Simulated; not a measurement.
# AsW7O24: the cost of one run

Program: an electronic-structure code. Level of theory: DFT, PBE, plane-wave PAW, default files, scalar-relativistic, as far as a step names no other. These are calculated values, not measurements.

## (1) Starting point

It takes space group P1 (No. 1, triclinic). The conventional cell has a = 7.366 Å, b = 7.576 Å, c = 7.747 Å, α = 90.00°, β = 90.00°, γ = 90.00°. As (site symmetry 1) is surrounded by 4 O at 1.77 to 1.92 Å. Around W (site symmetry 1) lie 6 O at 1.77 to 2.14 Å. Only part of the 32 independent sites is listed.

As a file:

```cif
data_structure
_symmetry_space_group_name_H-M 'P1'
_symmetry_Int_Tables_number 1
_cell_length_a 7.3661
_cell_length_b 7.5758
_cell_length_c 7.7473
_cell_angle_alpha 90.000
_cell_angle_beta 90.000
_cell_angle_gamma 90.000
_cell_volume 432.33
loop_
_atom_site_label
_atom_site_type_symbol
_atom_site_symmetry_multiplicity
_atom_site_Wyckoff_symbol
_atom_site_fract_x
_atom_site_fract_y
_atom_site_fract_z
_atom_site_occupancy
As1 As 1 a 0.24809 0.97394 0.22036 1
W1 W 1 a 0.25191 0.97394 0.72036 1
W2 W 1 a 0.75191 0.02606 0.77964 1
W3 W 1 a 0.75191 0.52606 0.22036 1
W4 W 1 a 0.24809 0.47394 0.77964 1
W5 W 1 a 0.25191 0.47394 0.27964 1
W6 W 1 a 0.74809 0.02606 0.27964 1
W7 W 1 a 0.74809 0.52606 0.72036 1
O1 O 1 a 0.28836 0.24046 0.25742 1
O2 O 1 a 0.50046 0.96264 0.28014 1
O3 O 1 a 0.71164 0.75954 0.74258 1
O4 O 1 a 0.21164 0.74046 0.24258 1
O5 O 1 a 0.28236 0.98871 0.99431 1
O6 O 1 a 0.00046 0.03736 0.21986 1
O7 O 1 a 0.99954 0.96264 0.78014 1
O8 O 1 a 0.21164 0.24046 0.75742 1
O9 O 1 a 0.99954 0.46264 0.21986 1
O10 O 1 a 0.50046 0.46264 0.71986 1
O11 O 1 a 0.78236 0.01129 0.50569 1
O12 O 1 a 0.00046 0.53736 0.78014 1
O13 O 1 a 0.49954 0.03736 0.71986 1
O14 O 1 a 0.78236 0.51129 0.49431 1
O15 O 1 a 0.28836 0.74046 0.74258 1
O16 O 1 a 0.71764 0.51129 0.99431 1
O17 O 1 a 0.49954 0.53736 0.28014 1
O18 O 1 a 0.28236 0.48871 0.00569 1
O19 O 1 a 0.78836 0.25954 0.75742 1
O20 O 1 a 0.71764 0.01129 0.00569 1
O21 O 1 a 0.21764 0.98871 0.49431 1
O22 O 1 a 0.71164 0.25954 0.25742 1
O23 O 1 a 0.21764 0.48871 0.50569 1
O24 O 1 a 0.78836 0.75954 0.24258 1
```

Atom 1 of the input is the impurity.

## (2) First run, atoms as given

input.yaml

```yaml
crystal:
  lattice:
    - [7.36612661, 0.0, 0.0]
    - [0.0, 7.7472778, 0.0]
    - [0.0, 0.0, 7.57579512]
  atoms:
    - { symbol: As, position: [0.7519105, 0.77963932, 0.02606359] }
    - { symbol: W, position: [0.7480895, 0.27963932, 0.02606359] }
    - { symbol: W, position: [0.2480895, 0.22036068, 0.97393641] }
    - { symbol: W, position: [0.2480895, 0.77963932, 0.47393641] }
    - { symbol: W, position: [0.7519105, 0.22036068, 0.52606359] }
    - { symbol: W, position: [0.7480895, 0.72036068, 0.52606359] }
    - { symbol: W, position: [0.2519105, 0.72036068, 0.97393641] }
    - { symbol: W, position: [0.2519105, 0.27963932, 0.47393641] }
    - { symbol: O, position: [0.71164023, 0.74258021, 0.75954018] }
    - { symbol: O, position: [0.49954269, 0.71986445, 0.03735763] }
    - { symbol: O, position: [0.28835977, 0.25741979, 0.24045982] }
    - { symbol: O, position: [0.78835977, 0.75741979, 0.25954018] }
    - { symbol: O, position: [0.71764336, 0.00569285, 0.01128822] }
    - { symbol: O, position: [0.99954269, 0.78013555, 0.96264237] }
    - { symbol: O, position: [0.00045731, 0.21986445, 0.03735763] }
    - { symbol: O, position: [0.78835977, 0.24258021, 0.75954018] }
    - { symbol: O, position: [0.00045731, 0.78013555, 0.53735763] }
    - { symbol: O, position: [0.49954269, 0.28013555, 0.53735763] }
    - { symbol: O, position: [0.21764336, 0.49430715, 0.98871178] }
    - { symbol: O, position: [0.99954269, 0.21986445, 0.46264237] }
    - { symbol: O, position: [0.50045731, 0.28013555, 0.96264237] }
    - { symbol: O, position: [0.21764336, 0.50569285, 0.48871178] }
    - { symbol: O, position: [0.71164023, 0.25741979, 0.25954018] }
    - { symbol: O, position: [0.28235664, 0.00569285, 0.48871178] }
    - { symbol: O, position: [0.50045731, 0.71986445, 0.46264237] }
    - { symbol: O, position: [0.71764336, 0.99430715, 0.51128822] }
    - { symbol: O, position: [0.21164023, 0.24258021, 0.74045982] }
    - { symbol: O, position: [0.28235664, 0.99430715, 0.98871178] }
    - { symbol: O, position: [0.78235664, 0.50569285, 0.01128822] }
    - { symbol: O, position: [0.28835977, 0.74258021, 0.74045982] }
    - { symbol: O, position: [0.78235664, 0.49430715, 0.51128822] }
    - { symbol: O, position: [0.21164023, 0.75741979, 0.24045982] }
total_charge: -1
kpoints:
  mp_grid: { grid: [3, 3, 3] }
scf:
  occupations: { method: fermi_dirac, width: 0.01 }
hamiltonian:
  xc: pbe
  pseudopotentials: { kind: paw }
output:
  forces: true
  stress: true
  populations: true
  efg:
    quadrupole_moments_barn: { As: 0.311, O: -0.02558 }
    contact_densities: true
```

Command:

```bash
$ dft run input.yaml --threads 1 --pin off --max-ram 3072MiB --backend cpu --events-out ev --progress --plain --runs-dir out
```

What time and memory should one allow on 1 thread of Arm Neoverse V1, shared host?

About 4.5 min, with a peak of 1.1 GiB.
